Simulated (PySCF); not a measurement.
# La(amd)3: forces at shaken geometries

Aim: move all atoms of relaxed La(amd)3 at random and read energies and forces. The structure is generated, not taken from experiment.

Program: PySCF 2.14.0. Level of theory: BP86, La lcecp-1-SVP with ECP46, N def2-SVP, C def2-SVP, H def2-SVP; scalar-relativistic core potentials, no spin–orbit coupling. These are calculated values, not measurements.

4 further runs of the same task are left out: 2 for a known fault of the program, 2 that didn't finish.

**1. Where the work starts**

19 atoms, charge 0, spin multiplicity 1.

Bond lengths: La1–N2 2.549 Å, La1–N3 2.549 Å, La1–C4 2.956 Å, La1–N8 2.549 Å, La1–N9 2.549 Å, La1–C10 2.956 Å, La1–N14 2.549 Å, La1–N15 2.549 Å, La1–C16 2.956 Å, N2–C4 1.335 Å, N2–H6 1.023 Å, N3–C4 1.335 Å, N3–H7 1.023 Å, C4–H5 1.120 Å, N8–C10 1.335 Å, N8–H12 1.023 Å, N9–C10 1.335 Å, N9–H13 1.023 Å and more. Angles: N2–La1–N3 53.6°, N2–La1–C4 26.8°, N2–La1–N8 101.3°, N2–La1–N9 127.0°, N2–La1–C10 116.5°, N2–La1–N14 101.3°, N2–La1–N15 127.0°, N2–La1–C16 116.5°, N3–La1–C4 26.8°, N3–La1–N8 127.0°, N3–La1–N9 101.3°, N3–La1–C10 116.5°, N3–La1–N14 127.0°, N3–La1–N15 101.3°, N3–La1–C16 116.5°, C4–La1–N8 116.5°, C4–La1–N9 116.5°, C4–La1–C10 120.0° and more.

As a file:

```
La    0.0000    0.0000    0.0000
N     2.2757    0.0000    1.1489
N     2.2757    0.0000   -1.1489
C     2.9560    0.0000    0.0000
H     4.0762    0.0000    0.0000
H     2.8656    0.0000    1.9849
H     2.8656    0.0000   -1.9849
N    -1.1378    1.9708    1.1489
N    -1.1378    1.9708   -1.1489
C    -1.4780    2.5600    0.0000
H    -2.0381    3.5301    0.0000
H    -1.4328    2.4817    1.9849
H    -1.4328    2.4817   -1.9849
N    -1.1378   -1.9708    1.1489
N    -1.1378   -1.9708   -1.1489
C    -1.4780   -2.5600    0.0000
H    -2.0381   -3.5301    0.0000
H    -1.4328   -2.4817    1.9849
H    -1.4328   -2.4817   -1.9849
```

Formal oxidation states: La +3. Ligands: amd is formamidinate. The 4f shell is empty and lies in the core potential. An earlier session relaxed this geometry at BP86, La lcecp-1-SVP with ECP46, N def2-SVP, C def2-SVP, H def2-SVP (singlet, point group D3h).

Its energy there is -479.765096 Eh.

**2. Atoms moved at random, σ = 0.03 Å**

run.py (the lines that set the calculation)

```python
mol = gto.M(atom='''
La     0.01712    -0.01787    -0.01745
N      2.25901     0.01053     1.11114
N      2.24206    -0.01303    -1.14733
C      2.90413     0.01388     0.04644
H      4.08735     0.01103    -0.00523
H      2.84450    -0.01635     1.89996
H      2.83344     0.02218    -1.99675
N     -1.12618     1.93513     1.18807
N     -1.10415     1.97673    -1.11636
C     -1.49837     2.56676    -0.04143
H     -2.01510     3.52743     0.00168
H     -1.38485     2.52804     1.98577
H     -1.41668     2.48932    -1.99029
N     -1.11534    -1.95605     1.17532
N     -1.14330    -1.92331    -1.07784
C     -1.47684    -2.58324     0.04610
H     -2.08271    -3.57054    -0.02969
H     -1.43300    -2.49748     2.01319
H     -1.39110    -2.50317    -2.04530''',
    basis={'La': 'lcecp-1-SVP', 'N': 'def2-SVP', 'C': 'def2-SVP', 'H': 'def2-SVP'},
    ecp={'La': 'lcecp-1-SVP'},
    charge=0, spin=0)
mf = dft.RKS(mol, xc='B88,P86')
mf.grids.atom_grid = (50, 194)  # f atoms: unpruned, at least (60, 302)
mf = mf.density_fit()  # fitting sets: La AutoAux, N def2-universal-JKFIT, C def2-universal-JKFIT, H def2-universal-JKFIT
mf.conv_tol = 1e-08; mf.max_cycle = 55
mf.kernel(dm0)  # dm0: the density of the relaxed state
```

The run is started by

```
> OMP_NUM_THREADS=4 python run.py
```

Output:

```text
init E= -479.67684873191
  HOMO = -0.194854068979311  LUMO = -0.0614934444869235  gap/eV = 3.62893
cycle= 1 E= -479.693815073388  delta_E= -0.017  |g|= 0.348  |ddm|= 0.616
  HOMO = -0.14432554658812  LUMO = -0.0230521382345388  gap/eV = 3.30002
cycle= 2 E= -479.427220933713  delta_E= 0.267  |g|= 1.09  |ddm|=  1.4
  HOMO = -0.165830717498573  LUMO = -0.0248347247167641  gap/eV = 3.83670
cycle= 3 E= -479.723922291472  delta_E= -0.297  |g|= 0.0994  |ddm|= 1.03
  HOMO = -0.167830317028558  LUMO = -0.0296034867162571  gap/eV = 3.76134
cycle= 4 E= -479.725935010533  delta_E= -0.00201  |g|= 0.0463  |ddm|= 0.133
  HOMO = -0.169041843207802  LUMO = -0.0295166711328419  gap/eV = 3.79667
cycle= 5 E= -479.726316141762  delta_E= -0.000381  |g|= 0.0228  |ddm|= 0.0555
  HOMO = -0.168432330303581  LUMO = -0.0292197130504802  gap/eV = 3.78817
cycle= 6 E= -479.726431837632  delta_E= -0.000116  |g|= 0.00689  |ddm|= 0.0261
  HOMO = -0.168384108757899  LUMO = -0.0291626913256089  gap/eV = 3.78841
cycle= 7 E= -479.726441137663  delta_E= -9.3e-06  |g|= 0.00297  |ddm|= 0.00844
  HOMO = -0.168464271263367  LUMO = -0.0292347050889574  gap/eV = 3.78863
cycle= 8 E= -479.726443086608  delta_E= -1.95e-06  |g|= 0.0011  |ddm|= 0.00341
  HOMO = -0.16850695569341  LUMO = -0.0292448639453077  gap/eV = 3.78951
cycle= 9 E= -479.726443352191  delta_E= -2.66e-07  |g|= 0.000277  |ddm|= 0.0012
  HOMO = -0.168490475707662  LUMO = -0.0292362092607228  gap/eV = 3.78930
cycle= 10 E= -479.726443372157  delta_E= -2e-08  |g|= 6.53e-05  |ddm|= 0.000354
  HOMO = -0.168492564835724  LUMO = -0.0292369333454284  gap/eV = 3.78934
cycle= 11 E= -479.726443373076  delta_E= -9.19e-10  |g|= 2.31e-05  |ddm|= 7.41e-05
  HOMO = -0.168492999564167  LUMO = -0.0292381103202199  gap/eV = 3.78932
Extra cycle  E= -479.72644337263  delta_E= 4.46e-10  |g|= 4.98e-05  |ddm|= 6.5e-05
converged SCF energy = -479.72644337263
```

Run time: 16 s. Hardware: 4 threads of Arm Neoverse V1, shared host.

Result: E = -479.726443 Eh (+1.052 eV from the relaxed state), HOMO -4.58 eV, LUMO -0.80 eV, Mulliken charge on La1 +0.97 e, largest force component 6.130 eV/Å. The large-core potential holds the 4f shell empty.

```tsv
atom	Fx	Fy	Fz (eV/Å)
La1	-0.430	0.499	0.227
N2	-2.883	-0.025	3.404
N3	0.479	0.112	0.172
C4	3.758	-0.143	-6.130
H5	-1.404	0.054	0.284
H6	0.839	0.000	1.881
H7	-0.172	-0.033	0.573
N8	-0.884	1.429	-2.542
N9	-0.305	0.211	-3.413
C10	1.273	-1.392	4.868
H11	-0.499	0.642	-0.137
H12	-0.032	-0.148	0.031
H13	0.465	-0.773	0.916
N14	-0.759	-1.612	0.885
N15	-1.022	-2.510	-3.514
C16	-0.201	0.332	-0.521
H17	0.712	0.910	0.423
H18	0.341	0.626	-0.466
H19	0.721	1.821	3.061
```

**3. Atoms moved at random, σ = 0.1 Å**

run.py (the lines that set the calculation)

```python
mol = gto.M(atom='''
La     0.06964    -0.11901    -0.18095
N      2.37916     0.05306     1.37828
N      2.29025    -0.06433    -1.23156
C      3.05242     0.14809    -0.08756
H      4.28323    -0.03866     0.10886
H      2.86464     0.03537     1.93611
H      2.92865    -0.03455    -1.98331
N     -1.04585     2.05261     1.16967
N     -1.23442     2.05530    -0.95652
C     -1.51884     2.68225    -0.23771
H     -2.17544     3.48341    -0.04541
H     -1.44667     2.41553     1.91707
H     -1.44723     2.61118    -1.93186
N     -1.40586    -1.90212     1.14259
N     -0.92948    -2.00334    -1.26037
C     -1.57104    -2.55910    -0.00018
H     -2.20529    -3.69342     0.05255
H     -1.49429    -2.51195     2.22912
H     -1.39358    -2.61031    -2.01883''',
    basis={'La': 'lcecp-1-SVP', 'N': 'def2-SVP', 'C': 'def2-SVP', 'H': 'def2-SVP'},
    ecp={'La': 'lcecp-1-SVP'},
    charge=0, spin=0)
mf = dft.RKS(mol, xc='B88,P86')
mf.grids.atom_grid = (50, 194)  # f atoms: unpruned, at least (60, 302)
mf = mf.density_fit()  # fitting sets: La AutoAux, N def2-universal-JKFIT, C def2-universal-JKFIT, H def2-universal-JKFIT
mf.conv_tol = 1e-08; mf.max_cycle = 55
mf.kernel(dm0)  # dm0: the density of the relaxed state
```

The run is started by

```
> OMP_NUM_THREADS=4 python run.py
```

Output:

```text
init E= -478.948580981977
  HOMO = -0.308665594222413  LUMO = -0.230924884707242  gap/eV = 2.11543
cycle= 1 E= -478.976003495789  delta_E= -0.0274  |g|= 0.888  |ddm|= 1.91
  HOMO = -0.037749765455894  LUMO = -0.0199284495780083  gap/eV = 0.48494
cycle= 2 E= -476.05843723995  delta_E= 2.92  |g|= 2.84  |ddm|= 4.14
  HOMO = -0.134994555298744  LUMO = -0.0273859815595592  gap/eV = 2.92818
cycle= 3 E= -479.021303476248  delta_E= -2.96  |g|= 0.736  |ddm|= 3.86
  HOMO = -0.124447397994373  LUMO = -0.060603230921231  gap/eV = 1.73729
cycle= 4 E= -479.160192205873  delta_E= -0.139  |g|= 0.307  |ddm|= 1.01
  HOMO = -0.114416426923404  LUMO = -0.0717288155524312  gap/eV = 1.16159
cycle= 5 E= -479.15413989153  delta_E= 0.00605  |g|= 0.341  |ddm|= 0.602
  HOMO = -0.118609945875244  LUMO = -0.0694104777330115  gap/eV = 1.33879
cycle= 6 E= -479.179091842731  delta_E= -0.025  |g|= 0.14  |ddm|= 0.395
  HOMO = -0.113634804417725  LUMO = -0.0665495383642689  gap/eV = 1.28126
cycle= 7 E= -479.183789706361  delta_E= -0.0047  |g|= 0.0449  |ddm|= 0.165
  HOMO = -0.114580457770034  LUMO = -0.0669330903525648  gap/eV = 1.29655
cycle= 8 E= -479.184148860589  delta_E= -0.000359  |g|= 0.0269  |ddm|= 0.0608
  HOMO = -0.115355520816941  LUMO = -0.0669826195660203  gap/eV = 1.31629
cycle= 9 E= -479.184324359346  delta_E= -0.000175  |g|= 0.00692  |ddm|= 0.0283
  HOMO = -0.115853306062526  LUMO = -0.0670400730223895  gap/eV = 1.32828
cycle= 10 E= -479.184336239544  delta_E= -1.19e-05  |g|= 0.00198  |ddm|= 0.00885
  HOMO = -0.115849782420755  LUMO = -0.0668999124387092  gap/eV = 1.33199
cycle= 11 E= -479.184337013547  delta_E= -7.74e-07  |g|= 0.000668  |ddm|= 0.00238
  HOMO = -0.115814388192506  LUMO = -0.0669483226313341  gap/eV = 1.32971
cycle= 12 E= -479.184337253229  delta_E= -2.4e-07  |g|= 0.000279  |ddm|= 0.000946
  HOMO = -0.115846369008205  LUMO = -0.0669466967802891  gap/eV = 1.33063
cycle= 13 E= -479.184337277454  delta_E= -2.42e-08  |g|= 0.000128  |ddm|= 0.000408
  HOMO = -0.11584054245176  LUMO = -0.0669423228160146  gap/eV = 1.33059
cycle= 14 E= -479.184337275167  delta_E= 2.29e-09  |g|= 3.32e-05  |ddm|= 0.000128
  HOMO = -0.115836596599699  LUMO = -0.0669455143228197  gap/eV = 1.33039
Extra cycle  E= -479.184337130752  delta_E= 1.44e-07  |g|= 9.42e-05  |ddm|= 0.00012
converged SCF energy = -479.184337130752
```

It took 17 s on 4 threads of Arm Neoverse V1, shared host.

Result: E = -479.184337 Eh (+15.803 eV from the relaxed state), HOMO -3.15 eV, LUMO -1.82 eV, Mulliken charge on La1 +0.99 e, largest force component 42.450 eV/Å. The large-core potential holds the 4f shell empty.

```tsv
atom	Fx	Fy	Fz (eV/Å)
La1	-0.223	1.813	2.735
N2	-21.807	1.022	-32.267
N3	1.367	1.141	3.820
C4	-0.694	-2.625	5.820
H5	-2.745	0.893	-1.365
H6	22.662	-0.522	24.805
H7	0.949	-0.068	-1.842
N8	2.514	-1.865	-7.917
N9	12.909	-26.843	-41.229
C10	-11.490	24.751	42.450
H11	-1.016	2.171	-0.405
H12	-2.911	2.619	5.070
H13	0.602	-2.100	0.828
N14	0.514	-1.981	2.310
N15	-3.602	-3.263	2.142
C16	0.403	-1.158	-0.723
H17	1.668	2.769	-0.746
H18	-0.103	2.085	-4.342
H19	1.001	1.160	0.855
```

**4. Atoms moved at random, σ = 0.06 Å**

run.py (the lines that set the calculation)

```python
mol = gto.M(atom='''
La    -0.02248    -0.12486     0.04118
N      2.30471    -0.01416     1.18450
N      2.14828    -0.02339    -1.17919
C      3.00220     0.06564    -0.11057
H      4.17262     0.05403    -0.01156
H      2.92435     0.07228     2.02278
H      2.90051    -0.05092    -1.98115
N     -1.12393     1.99510     1.18141
N     -1.10952     2.01208    -1.12834
C     -1.52005     2.56602     0.06030
H     -2.09185     3.43169     0.02744
H     -1.36237     2.51627     2.09171
H     -1.42361     2.47295    -2.03705
N     -1.06628    -1.87464     1.05515
N     -1.21593    -1.94581    -1.15605
C     -1.58420    -2.59772    -0.11334
H     -2.07519    -3.60446    -0.03860
H     -1.43004    -2.51765     2.00751
H     -1.42722    -2.43246    -1.91614''',
    basis={'La': 'lcecp-1-SVP', 'N': 'def2-SVP', 'C': 'def2-SVP', 'H': 'def2-SVP'},
    ecp={'La': 'lcecp-1-SVP'},
    charge=0, spin=0)
mf = dft.RKS(mol, xc='B88,P86')
mf.grids.atom_grid = (50, 194)  # f atoms: unpruned, at least (60, 302)
mf = mf.density_fit()  # fitting sets: La AutoAux, N def2-universal-JKFIT, C def2-universal-JKFIT, H def2-universal-JKFIT
mf.conv_tol = 1e-08; mf.max_cycle = 55
mf.kernel(dm0)  # dm0: the density of the relaxed state
```

The run is started by

```
> OMP_NUM_THREADS=4 python run.py
```

Output:

```text
init E= -479.454717775125
  HOMO = -0.227603691994366  LUMO = -0.133228967188471  gap/eV = 2.56807
cycle= 1 E= -479.552312708583  delta_E= -0.0976  |g|= 0.642  |ddm|= 1.13
  HOMO = -0.108171463485135  LUMO = -0.0163303085370698  gap/eV = 2.49913
cycle= 2 E= -478.562172606937  delta_E= 0.99  |g|= 1.99  |ddm|= 2.54
  HOMO = -0.15250932859712  LUMO = -0.031599864471731  gap/eV = 3.29011
cycle= 3 E= -479.630447403702  delta_E= -1.07  |g|= 0.349  |ddm|= 2.04
  HOMO = -0.158279775937501  LUMO = -0.0512725319680243  gap/eV = 2.91182
cycle= 4 E= -479.657645596137  delta_E= -0.0272  |g|= 0.145  |ddm|= 0.41
  HOMO = -0.157320905520702  LUMO = -0.054674778848705  gap/eV = 2.79314
cycle= 5 E= -479.659054577739  delta_E= -0.00141  |g|= 0.12  |ddm|= 0.214
  HOMO = -0.157878277622149  LUMO = -0.0519776170600519  gap/eV = 2.88170
cycle= 6 E= -479.662406387821  delta_E= -0.00335  |g|= 0.0342  |ddm|= 0.13
  HOMO = -0.157648262967226  LUMO = -0.0506514204347361  gap/eV = 2.91153
cycle= 7 E= -479.662673254018  delta_E= -0.000267  |g|= 0.00821  |ddm|= 0.0364
  HOMO = -0.157642463659967  LUMO = -0.0508707076188983  gap/eV = 2.90541
cycle= 8 E= -479.662688333849  delta_E= -1.51e-05  |g|= 0.00289  |ddm|= 0.00945
  HOMO = -0.157669833178078  LUMO = -0.050927390094019  gap/eV = 2.90461
cycle= 9 E= -479.662689933279  delta_E= -1.6e-06  |g|= 0.00131  |ddm|= 0.00354
  HOMO = -0.157667565480858  LUMO = -0.0509330220788335  gap/eV = 2.90439
cycle= 10 E= -479.66269022726  delta_E= -2.94e-07  |g|= 0.000478  |ddm|= 0.00156
  HOMO = -0.157671077113073  LUMO = -0.0509193408180266  gap/eV = 2.90486
cycle= 11 E= -479.662690380212  delta_E= -1.53e-07  |g|= 0.000134  |ddm|= 0.000483
  HOMO = -0.157666338643117  LUMO = -0.0509180039273733  gap/eV = 2.90477
cycle= 12 E= -479.66269038391  delta_E= -3.7e-09  |g|= 4.68e-05  |ddm|= 0.000153
  HOMO = -0.157671734610128  LUMO = -0.0509221963842226  gap/eV = 2.90480
Extra cycle  E= -479.662690381445  delta_E= 2.46e-09  |g|= 0.000109  |ddm|= 0.000138
converged SCF energy = -479.662690381445
```

Wall time 16 s (4 threads of Arm Neoverse V1, shared host).

Read off: E = -479.662690 Eh (+2.787 eV from the relaxed state), HOMO -4.29 eV, LUMO -1.39 eV, Mulliken charge on La1 +0.98 e, largest force component 6.481 eV/Å. The large-core potential holds the 4f shell empty.

```tsv
atom	Fx	Fy	Fz (eV/Å)
La1	0.926	3.146	0.014
N2	1.918	0.406	-3.161
N3	5.100	0.120	-1.058
C4	-2.849	-0.980	4.665
H5	-1.575	0.239	-0.948
H6	-0.256	-0.044	-0.797
H7	-2.265	0.043	0.809
N8	-0.018	0.107	1.962
N9	-0.536	0.198	0.246
C10	2.092	-2.446	-2.209
H11	-1.701	2.564	0.132
H12	0.201	-0.846	-1.683
H13	0.189	-0.426	1.599
N14	-4.201	-6.481	2.859
N15	0.531	1.863	1.344
C16	2.272	2.170	4.727
H17	-0.025	0.397	-0.136
H18	1.423	2.510	-3.027
H19	-1.227	-2.538	-5.339
```

**5. Results**

| σ (Å) | energy rise (eV) | harmonic estimate −½ F·u (eV) | largest force component (eV/Å) |
| --- | --- | --- | --- |
| 0.03 | 1.052 | 1.025 | 6.13 |
| 0.1 | 15.803 | 17.816 | 42.45 |
| 0.06 | 2.787 | 2.698 | 6.48 |

Every displacement raises the energy. For a harmonic well the rise equals −½ F·u; the two differ by at most 13 % here (a move with σ = 0.1 Å), from anharmonicity, the grid and the small forces left at the relaxed point. The bases are small and lack diffuse functions. Spin–orbit coupling is left out.
